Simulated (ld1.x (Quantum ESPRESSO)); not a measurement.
# An ultrasoft potential for Er, from input to tests

Aim: build the potential from the settings below, then test how well it stands in for the atom: other configurations, scattering, ghost states and the plane-wave cutoff that it needs.

Method: ld1.x (Quantum ESPRESSO) 7.5, LDA (PW92), scalar-relativistic.

### 1 The atom and the settings

Typed settings, in words:

```
element                 : erbium (Er, Z = 68)
type                    : ultrasoft
frozen core             : [Kr] 4d10
valence charge          : 22
reference configuration : 4f12 5s2 5p6 5d0 6s2 6p0
partial waves           : 5s (bound): rcut 1.60, rcutus 2.00 bohr; 6s (bound): rcut 1.60, rcutus 2.00 bohr; 5p (bound): rcut 2.15, rcutus 2.40 bohr; 6p (bound, empty): rcut 2.15, rcutus 2.40 bohr; 5d (bound, empty): rcut 2.45, rcutus 3.10 bohr; 5d channel at 1.3 Ry: rcut 2.45, rcutus 3.10 bohr; 4f (bound): rcut 1.15, rcutus 1.50 bohr; 4f channel at -0.14 Ry: rcut 1.15, rcutus 1.50 bohr
local potential         : all-electron potential smoothed inside 2.85 bohr (lloc = -1)
core correction         : not asked for
augmentation charge     : PSQ, inside the norm-conserving radii
```

The outer shells as boxes (Hund's rule for the drawing; the calculation is spin-unpolarised):

```
[Kr] core
4d [↑↓][↑↓][↑↓][↑↓][↑↓]
4f [↑↓][↑↓][↑↓][↑↓][↑↓][↑ ][↑ ]
5s [↑↓]
5p [↑↓][↑↓][↑↓]
5d [  ][  ][  ][  ][  ]
6s [↑↓]
6p [  ][  ][  ]
```

### 2 The generation run

Er.in reads:

```
 &input
   title='Er', zed=68., rel=1, dft='PW', iswitch=3,
   config='[Xe] 4f12 5d0 6s2 6p0',
   nld=4, rlderiv=3.35, eminld=-6.0, emaxld=5.0, deld=0.02
 /
 &inputp
   pseudotype=3, tm=.true., lloc=-1, rcloc=2.85,
   nlcc=.false.,
   which_augfun='PSQ', rmatch_augfun_nc=.true.,
   file_pseudopw='Er.UPF', file_wfcaegen='ae.wfc', file_wfcncgen='nc.wfc', file_beta='beta', file_chi='chi', file_wfcusgen='us.wfc'
 /
8
5S  1  0   2.00   0.00  1.60  2.00  0.0
6S  2  0   2.00   0.00  1.60  2.00  0.0
5P  2  1   6.00   0.00  2.15  2.40  0.0
6P  3  1   0.00   0.00  2.15  2.40  0.0
5D  3  2   0.00   0.00  2.45  3.10  0.0
5D  3  2   0.00   1.30  2.45  3.10  0.0
4F  4  3  12.00   0.00  1.15  1.50  0.0
4F  4  3   0.00  -0.14  1.15  1.50  0.0
 &test
   configts(1)='4f12 5s2 5p6 5d0 6s2 6p0'
 /
```

On the command line:

```sh
$ ld1.x < Er.in > Er.out
```

The output, Er.out (without the banner and most projector matrices):

```text
     Program LD1 v.7.5
     --------------------------- All-electron run ----------------------------

     Er
     scalar relativistic calculation

     atomic number is 68.00
     dft =PW   lsd =0 sic =0 latt =0  beta=0.20 tr2=1.0E-14
     Exchange-correlation= PW
                           (   1   4   0   0   0   0   0)
     mesh =1267 r(mesh) = 100.03222 a.u. xmin = -7.00 dx = 0.01250
     1 Ry =  13.60569312 eV, c = 137.03599908

     n l     nl                  e(Ry)          e(Ha)          e(eV)
     1 0     1S 1( 2.00)     -4213.3430     -2106.6715    -57325.4523
     2 0     2S 1( 2.00)      -707.9059      -353.9529     -9631.5498
     2 1     2P 1( 6.00)      -626.3537      -313.1768     -8521.9759
     3 0     3S 1( 2.00)      -158.5735       -79.2868     -2157.5024
     3 1     3P 1( 6.00)      -133.7693       -66.8847     -1820.0246
     4 0     4S 1( 2.00)       -31.2352       -15.6176      -424.9764
     4 1     4P 1( 6.00)       -23.0735       -11.5367      -313.9309
     3 2     3D 1(10.00)      -102.6669       -51.3335     -1396.8545
     5 0     5S 1( 2.00)        -3.8237        -1.9118       -52.0237
     5 1     5P 1( 6.00)        -1.9498        -0.9749       -26.5290
     4 2     4D 1(10.00)       -12.1420        -6.0710      -165.2007
     4 3     4F 1(12.00)        -0.2467        -0.1234        -3.3571
     5 2     5D 1( 0.00)        -0.0793        -0.0396        -1.0783
     6 0     6S 1( 2.00)        -0.2929        -0.1465        -3.9857
     6 1     6P 1( 0.00)        -0.0869        -0.0434        -1.1821

     final scf error:  4.7E-16 reached in  33 iterations

     Etot =  -26156.218164 Ry,  -13078.109082 Ha, -355873.477591 eV

     Ekin =   28354.541356 Ry,   14177.270678 Ha,  385783.188329 eV
     Encl =  -64212.190631 Ry,  -32106.095316 Ha, -873651.360484 eV
     Eh   =   10240.155640 Ry,    5120.077820 Ha,  139324.415163 eV
     Exc  =    -538.724528 Ry,    -269.362264 Ha,   -7329.720600 eV

     normalization and overlap integrals

     s(1S/1S) =  1.000000  <r> =   0.0204  <r2> =    0.0006  r(max) =   0.0128
     s(2S/2S) =  1.000000  <r> =   0.0865  <r2> =    0.0088  r(max) =   0.0728
     s(2P/2P) =  1.000000  <r> =   0.0767  <r2> =    0.0072  r(max) =   0.0596
     s(3S/3S) =  1.000000  <r> =   0.2256  <r2> =    0.0581  r(max) =   0.2081
     s(3P/3P) =  1.000000  <r> =   0.2247  <r2> =    0.0585  r(max) =   0.2030
     s(4S/4S) =  1.000000  <r> =   0.5084  <r2> =    0.2919  r(max) =   0.4750
     s(4P/4P) =  1.000000  <r> =   0.5394  <r2> =    0.3312  r(max) =   0.4931
     s(3D/3D) =  1.000000  <r> =   0.2039  <r2> =    0.0488  r(max) =   0.1662
     s(5S/5S) =  1.000000  <r> =   1.2525  <r2> =    1.7697  r(max) =   1.1113
     s(5P/5P) =  1.000000  <r> =   1.4986  <r2> =    2.5675  r(max) =   1.2751
     s(4D/4D) =  1.000000  <r> =   0.5840  <r2> =    0.3963  r(max) =   0.5120
     s(4F/4F) =  1.000001  <r> =   0.8323  <r2> =    0.9759  r(max) =   0.5056
     s(5D/5D) =  1.000000  <r> =   3.5344  <r2> =   16.2915  r(max) =   2.1287
     s(6S/6S) =  1.000000  <r> =   3.9623  <r2> =   17.9335  r(max) =   3.2969
     s(6P/6P) =  1.000000  <r> =   5.7727  <r2> =   38.5593  r(max) =   4.7374

     ------------------------ End of All-electron run ------------------------

     --------------------- Generating US pseudopotential ---------------------

      Generating local potential from pseudized AE potential:
      Matching radius rcloc =   2.8500

      Local pseudo, rcloc= 2.873 Estimated cut-off energy=     2.96 Ry
      Wfc-us  5S rcutus= 2.025  Estimated cut-off energy=    13.42 Ry
      Wfc-us  6S rcutus= 2.025  Estimated cut-off energy=    27.03 Ry
      Wfc-us  5P rcutus= 2.412  Estimated cut-off energy=    14.65 Ry
      Wfc-us  6P rcutus= 2.412  Estimated cut-off energy=    27.16 Ry
      Wfc-us  5D rcutus= 3.097  Estimated cut-off energy=    11.78 Ry
      Wfc-us  5D rcutus= 3.097  Estimated cut-off energy=    22.08 Ry
      Wfc-us  4F rcutus= 1.500  Estimated cut-off energy=    70.98 Ry
      Wfc-us  4F rcutus= 1.500  Estimated cut-off energy=    72.81 Ry

     Q pseudized with Bessel functions
     Expected ecutrho=     424.2189 due to l1=  3   l2=  3

     ------------------- End of pseudopotential generation -------------------

     [... the all-electron block is printed once more ...]


     Computing logarithmic derivative in   3.35940
     Computing logarithmic derivative in   3.35940
     Computing the partial wave expansion
     R is outside the sphere for l=    0 j= 0.00
     R is outside the sphere for l=    0 j= 0.00
     R is outside the sphere for l=    1 j= 0.00
     R is outside the sphere for l=    1 j= 0.00
     R is outside the sphere for l=    2 j= 0.00
     R is outside the sphere for l=    2 j= 0.00
     R is outside the sphere for l=    3 j= 0.00
     R is outside the sphere for l=    3 j= 0.00

     ---------------------- Testing the pseudopotential ----------------------

     Er
     scalar relativistic calculation

     atomic number is 68.00   valence charge is 22.00
     dft =PW   lsd =0 sic =0 latt =0  beta=0.20 tr2=1.0E-14
     mesh =1267 r(mesh) = 100.03222 xmin = -7.00 dx = 0.01250

     n l     nl             e AE (Ry)        e PS (Ry)    De AE-PS (Ry)
     4 3     4F   1(12.00)       -0.24675       -0.24670       -0.00004
     1 0     5S   1( 2.00)       -3.82367       -3.82364       -0.00003
     2 1     5P   1( 6.00)       -1.94984       -1.94981       -0.00003
     3 2     5D   1( 0.00)       -0.07925       -0.07925       -0.00001
     2 0     6S   1( 2.00)       -0.29294       -0.29294       -0.00001
     3 1     6P   1( 0.00)       -0.08688       -0.08688       -0.00000

     eps = 6.7E-15  iter =  9

     Etot =  -26156.218164 Ry,  -13078.109082 Ha, -355873.477591 eV
     Etotps =  -390.267862 Ry,    -195.133931 Ha,   -5309.864764 eV

     Ekin =      64.226698 Ry,      32.113349 Ha,     873.848742 eV
     Encl =    -782.903332 Ry,    -391.451666 Ha,  -10651.942480 eV
     Ehrt =     378.854639 Ry,     189.427319 Ha,    5154.579955 eV
     Ecxc =     -36.367899 Ry,     -18.183950 Ha,    -494.810477 eV
     Epseu=     -14.077967 Ry,      -7.038984 Ha,    -191.540505 eV

     ---------------------- End of pseudopotential test ----------------------
```

It took 2.3 s on 1 thread of AMD EPYC 9R45, shared host. (Generation and the later configuration tests together.)

Partial waves on a coarse radial grid (AE all-electron, PS pseudo):

| r (bohr) | 6p AE | 6p PS | 6s AE | 6s PS |
| --- | --- | --- | --- | --- |
| 0.155 | -0.0671 | -0.0217 | -0.1027 | -0.1875 |
| 0.310 | 0.0533 | -0.0814 | 0.0930 | -0.3479 |
| 0.465 | 0.0945 | -0.1648 | 0.1289 | -0.4596 |
| 0.620 | 0.0115 | -0.2517 | -0.0366 | -0.5107 |
| 0.775 | -0.0863 | -0.3223 | -0.1867 | -0.5003 |
| 0.930 | -0.1514 | -0.3611 | -0.2510 | -0.4375 |
| 1.085 | -0.1774 | -0.3609 | -0.2372 | -0.3381 |
| 1.240 | -0.1717 | -0.3235 | -0.1719 | -0.2196 |
| 1.395 | -0.1440 | -0.2581 | -0.0797 | -0.0973 |
| 1.550 | -0.1027 | -0.1778 | 0.0221 | 0.0183 |
| 1.705 | -0.0540 | -0.0954 | 0.1224 | 0.1226 |
| 1.860 | -0.0022 | -0.0199 | 0.2148 | 0.2151 |
| 2.015 | 0.0497 | 0.0447 | 0.2963 | 0.2963 |
| 2.170 | 0.1000 | 0.0994 | 0.3655 | 0.3655 |
| 2.325 | 0.1475 | 0.1475 | 0.4227 | 0.4227 |
| 2.480 | 0.1915 | 0.1915 | 0.4682 | 0.4682 |
| 2.635 | 0.2319 | 0.2319 | 0.5034 | 0.5034 |
| 2.790 | 0.2684 | 0.2684 | 0.5292 | 0.5292 |
| 2.945 | 0.3012 | 0.3012 | 0.5469 | 0.5469 |
| 3.100 | 0.3302 | 0.3302 | 0.5574 | 0.5574 |
| 3.255 | 0.3556 | 0.3556 | 0.5619 | 0.5619 |
| 3.410 | 0.3776 | 0.3776 | 0.5612 | 0.5612 |
| 3.565 | 0.3964 | 0.3964 | 0.5562 | 0.5562 |
| 3.720 | 0.4122 | 0.4122 | 0.5476 | 0.5476 |
| 3.875 | 0.4252 | 0.4252 | 0.5360 | 0.5360 |
| 4.030 | 0.4355 | 0.4355 | 0.5221 | 0.5221 |

### 3 Transferability test

Er.test.in reads:

```
 &input
   title='Er', zed=68., rel=1, dft='PW', iswitch=2,
   config='[Xe] 4f12 5d0 6s2 6p0'
 /
 &test
   file_pseudo='Er.UPF', nconf=10,
   configts(1)='4f12 5s2 5p6 5d0 6s2 6p0',
   configts(2)='4f12 5s2 5p6 5d0 6s1 6p0',
   configts(3)='4f12 5s2 5p6 5d0 6s0 6p0',
   configts(4)='4f11 5s2 5p6 5d0 6s0 6p0',
   configts(5)='4f12 5s2 5p6 5d0 6s1.5 6p0',
   configts(6)='4f12 5s2 5p6 5d0 6s0 6p1',
   configts(7)='4f11 5s2 5p6 5d0 6s2 6p0',
   configts(8)='4f11 5s2 5p6 5d1 6s1 6p0',
   configts(9)='4f12 5s2 5p6 5d0 6s2 6p0', lsdts(9)=1,
   configts(10)='4f12 5s2 5p6 5d0 6s1 6p0', lsdts(10)=1
 /
```

On the command line:

```sh
$ ld1.x < Er.test.in > Er.test.out
```

Er.test.out, the pseudopotential blocks, each with the warnings that came before it:

```text
     ---------------------- Testing the pseudopotential ----------------------

     Er
     scalar relativistic calculation

     atomic number is 68.00   valence charge is 22.00
     dft =PW   lsd =0 sic =0 latt =0  beta=0.20 tr2=1.0E-14
     mesh =1267 r(mesh) = 100.03222 xmin = -7.00 dx = 0.01250

     n l     nl             e AE (Ry)        e PS (Ry)    De AE-PS (Ry)
     4 3     4F   1(12.00)       -0.24675       -0.24670       -0.00004
     1 0     5S   1( 2.00)       -3.82367       -3.82364       -0.00003
     2 1     5P   1( 6.00)       -1.94984       -1.94981       -0.00003
     3 2     5D   1( 0.00)       -0.07925       -0.07925       -0.00001
     2 0     6S   1( 2.00)       -0.29294       -0.29294       -0.00001
     3 1     6P   1( 0.00)       -0.08688       -0.08688       -0.00000

     eps = 6.1E-15  iter =  9

     Etot =  -26156.218164 Ry,  -13078.109082 Ha, -355873.477593 eV
     Etotps =  -390.267862 Ry,    -195.133931 Ha,   -5309.864763 eV

     Ekin =      64.226698 Ry,      32.113349 Ha,     873.848744 eV
     Encl =    -782.903332 Ry,    -391.451666 Ha,  -10651.942480 eV
     Ehrt =     378.854639 Ry,     189.427319 Ha,    5154.579955 eV
     Ecxc =     -36.367899 Ry,     -18.183950 Ha,    -494.810477 eV
     Epseu=     -14.077967 Ry,      -7.038984 Ha,    -191.540505 eV

     ---------------------- End of pseudopotential test ----------------------

     ---------------------- Testing the pseudopotential ----------------------

     Er
     scalar relativistic calculation

     atomic number is 68.00   valence charge is 22.00
     dft =PW   lsd =0 sic =0 latt =0  beta=0.20 tr2=1.0E-14
     mesh =1267 r(mesh) = 100.03222 xmin = -7.00 dx = 0.01250

     n l     nl             e AE (Ry)        e PS (Ry)    De AE-PS (Ry)
     4 3     4F   1(12.00)       -0.73681       -0.73548       -0.00133
     1 0     5S   1( 2.00)       -4.31912       -4.31915        0.00003
     2 1     5P   1( 6.00)       -2.44368       -2.44265       -0.00103
     3 2     5D   1( 0.00)       -0.51023       -0.51040        0.00017
     2 0     6S   1( 1.00)       -0.68584       -0.68583       -0.00001
     3 1     6P   1( 0.00)       -0.41302       -0.41350        0.00048

     eps = 3.4E-15  iter =  9

     Etot =  -26155.733148 Ry,  -13077.866574 Ha, -355866.878623 eV
     Etotps =  -389.782683 Ry,    -194.891341 Ha,   -5303.263564 eV
     dEtot_ae =       0.485015 Ry
     dEtot_ps =       0.485179 Ry,   Delta E=      -0.000164 Ry

     Ekin =      63.621452 Ry,      31.810726 Ha,     865.613946 eV
     Encl =    -772.055407 Ry,    -386.027704 Ha,  -10504.348944 eV
     Ehrt =     368.363597 Ry,     184.181798 Ha,    5011.842056 eV
     Ecxc =     -36.058840 Ry,     -18.029420 Ha,    -490.605518 eV
     Epseu=     -13.653483 Ry,      -6.826742 Ha,    -185.765105 eV

     ---------------------- End of pseudopotential test ----------------------

     Warning: n=4, l=3 expected 0 nodes, found 1
     ---------------------- Testing the pseudopotential ----------------------

     Er
     scalar relativistic calculation

     atomic number is 68.00   valence charge is 22.00
     dft =PW   lsd =0 sic =0 latt =0  beta=0.20 tr2=1.0E-14
     mesh =1267 r(mesh) = 100.03222 xmin = -7.00 dx = 0.01250

     n l     nl             e AE (Ry)        e PS (Ry)    De AE-PS (Ry)
     4 3     4F   1(12.00)       -1.30493       -1.30160       -0.00334
     1 0     5S   1( 2.00)       -4.89487       -4.89510        0.00023
     2 1     5P   1( 6.00)       -3.01511       -3.01270       -0.00241
     3 2     5D   1( 0.00)       -1.00410       -1.00446        0.00036
     2 0     6S   1( 0.00)       -1.09403       -1.09425        0.00022
     3 1     6P   1( 0.00)       -0.74535       -0.74796        0.00261

     eps = 7.7E-15  iter = 11

     Etot =  -26154.839323 Ry,  -13077.419661 Ha, -355854.717507 eV
     Etotps =  -388.888441 Ry,    -194.444220 Ha,   -5291.096783 eV
     dEtot_ae =       1.378841 Ry
     dEtot_ps =       1.379421 Ry,   Delta E=      -0.000580 Ry

     Ekin =      62.427309 Ry,      31.213654 Ha,     849.366805 eV
     Encl =    -759.452383 Ry,    -379.726191 Ha,  -10332.876064 eV
     Ehrt =     356.695185 Ry,     178.347593 Ha,    4853.085227 eV
     Ecxc =     -35.743639 Ry,     -17.871819 Ha,    -486.316978 eV
     Epseu=     -12.814913 Ry,      -6.407456 Ha,    -174.355772 eV

     ---------------------- End of pseudopotential test ----------------------
```

7 tests gave no usable energy difference (4f11 5s2 5p6 5d0 6s0 6p0; 4f12 5s2 5p6 5d0 6s1.5 6p0; 4f12 5s2 5p6 5d0 6s0 6p1; 4f11 5s2 5p6 5d0 6s2 6p0; others); the test run stopped with "negative rho".

Energies count from the reference configuration 4f12 5s2 5p6 5d0 6s2 6p0; the error is all-electron less pseudo. A star marks tests that logged a warning.

| valence configuration | charge | ΔE all-electron (eV) | error AE − PS (meV) |
| --- | --- | --- | --- |
| 4f12 5s2 5p6 5d0 6s1 6p0 | +1 | 6.599 | -2.2 |
| 4f12 5s2 5p6 5d0 6s0 6p0 * | +2 | 18.760 | -7.9 |

### 4 Logarithmic derivatives

Taken from the files of the generation run. The phase is arctan(r·u′/u) with u = r·R, unwrapped, with energies in Ry. A pole is an energy at which the radial function vanishes at the test radius. The pseudo phase is shifted by a multiple of π to meet the all-electron one at the reference energy. Levels narrower than the energy grid can be missing from the poles. The last column is the largest difference on the grid between −1 and +1 Ry.

| channel | radius (bohr) | reference (Ry) | poles AE | poles PS | window around the reference with phases within 0.05 rad (Ry) | largest difference near zero (rad) |
| --- | --- | --- | --- | --- | --- | --- |
| s | 3.36 | -0.29 | -3.81, 1.16 | -3.81, 1.16 | below 3.4 | 0.000 |
| p | 3.36 | -0.09 | -1.91, 2.22 | -1.91, 2.17 | below 3.6 | 0.003 |
| d | 3.36 | -0.08 | 0.41, 4.17 | 0.41, 3.77 | below 2.0 | 0.001 |
| f | 3.36 | -0.25 | -0.23, 2.71 | -0.23, 2.77 | below 3.8 | 0.000 |

Phases (rad) along the scan:

| E (Ry) | p AE | p PS | s AE | s PS |
| --- | --- | --- | --- | --- |
| -6.00 | 1.444 | 1.444 | 1.441 | 1.441 |
| -5.48 | 1.438 | 1.438 | 1.434 | 1.434 |
| -4.96 | 1.430 | 1.430 | 1.426 | 1.426 |
| -4.44 | 1.421 | 1.420 | 1.415 | 1.415 |
| -3.92 | 1.409 | 1.409 | 1.382 | 1.382 |
| -3.40 | 1.394 | 1.394 | -1.745 | -1.745 |
| -2.88 | 1.371 | 1.371 | -1.768 | -1.768 |
| -2.36 | 1.323 | 1.323 | -1.797 | -1.797 |
| -1.84 | -1.677 | -1.677 | -1.842 | -1.842 |
| -1.32 | -1.815 | -1.815 | -1.925 | -1.925 |
| -0.80 | -1.904 | -1.904 | -2.141 | -2.141 |
| -0.28 | -2.086 | -2.086 | -3.226 | -3.226 |
| 0.24 | -2.792 | -2.793 | -4.394 | -4.394 |
| 0.76 | -4.170 | -4.173 | -4.631 | -4.631 |
| 1.28 | -4.527 | -4.530 | -4.732 | -4.732 |
| 1.80 | -4.653 | -4.657 | -4.804 | -4.805 |
| 2.32 | -4.725 | -4.732 | -4.883 | -4.885 |
| 2.84 | -4.783 | -4.795 | -5.014 | -5.021 |
| 3.36 | -4.845 | -4.876 | -5.418 | -5.466 |
| 3.88 | -4.941 | -5.047 | -6.979 | -7.074 |
| 4.40 | -5.180 | -6.044 | -7.546 | -7.573 |
| 4.92 | -6.410 | -7.493 | -7.694 | -7.710 |

### 5 Cutoff and ghost test in a Bessel basis

A separate test, outside the generator: the pseudo-atom's Hamiltonian at the reference potential is diagonalised in spherical Bessel functions j_l(qr) that vanish at 20 bohr, with q² up to the cutoff.

All-electron valence levels (Ry): 5s -3.8237, 6s -0.2929, 5p -1.9498, 6p -0.0869, 5d -0.0793, 4f -0.2467. The lowest levels of each channel (Ry) by cutoff; the last column sums, over occupied levels, occupation times the distance from the level at 400 Ry. A positive value at high cutoff is not a bound level.

| cutoff (Ry) | s #1 | s #2 | p #1 | p #2 | d #1 | f #1 | Σ f·Δε (mRy) |
| --- | --- | --- | --- | --- | --- | --- | --- |
| 8 | -3.7900 | -0.2669 | -1.9195 | -0.0701 | -0.0778 | 0.0991 | 4452.0 |
| 12 | -3.8211 | -0.2813 | -1.9473 | -0.0759 | -0.0792 | 0.0991 | 4194.0 |
| 21 | -3.8234 | -0.2924 | -1.9496 | -0.0863 | -0.0793 | 0.0991 | 4153.2 |
| 30 | -3.8237 | -0.2929 | -1.9498 | -0.0867 | -0.0793 | 0.0988 | 4146.7 |
| 45 | -3.8237 | -0.2929 | -1.9499 | -0.0868 | -0.0793 | -0.2154 | 375.9 |
| 55 | -3.8237 | -0.2930 | -1.9499 | -0.0868 | -0.0793 | -0.2426 | 50.3 |
| 80 | -3.8237 | -0.2930 | -1.9499 | -0.0868 | -0.0793 | -0.2461 | 8.0 |
| 100 | -3.8237 | -0.2930 | -1.9499 | -0.0868 | -0.0793 | -0.2467 | 1.3 |
| 140 | -3.8237 | -0.2930 | -1.9499 | -0.0868 | -0.0793 | -0.2467 | 0.4 |
| 180 | -3.8237 | -0.2930 | -1.9499 | -0.0868 | -0.0793 | -0.2467 | 0.1 |
| 400 | -3.8237 | -0.2930 | -1.9499 | -0.0868 | -0.0793 | -0.2468 | 0.0 |

The sum stays within 10 mRy from 80 Ry and within 1 mRy from 140 Ry. The sum leaves out empty levels, which can need more. Ghost test: no level below the all-electron spectrum of its channel (s, p, d, f tested).

### 6 What came out

| quantity | value |
| --- | --- |
| cutoffs for 10 and 1 mRy, occupied levels | 80 Ry and 140 Ry |
| bound ghosts | none found |
| largest test error (AE − PS) | -7.9 meV, for 4f12 5s2 5p6 5d0 6s0 6p0 (this test logged a warning) (7 tests unsolved) |
| largest phase difference near zero energy, channels read | 0.003 rad |
| lowest eigenvalue of the overlap (Bessel basis) | 0.104 (p) |
| density cutoff estimated by the generator | 424 Ry |

What this shows: By total energies transferability is good where solved: the largest error is 7.9 meV on 18.8 eV, for 4f12 5s2 5p6 5d0 6s0 6p0. The test run broke off, so later configurations gave nothing; the verdict rests on few tests. It counts as hard, with 80 Ry needed at the looser tolerance. The slowest occupied level is 4f: taken alone it needs 80 Ry to come within 1 mRy, against 21 Ry for 6s. No bound ghost shows below the valence levels. Near zero energy the phases of the channels with partial waves agree within 0.003 rad.
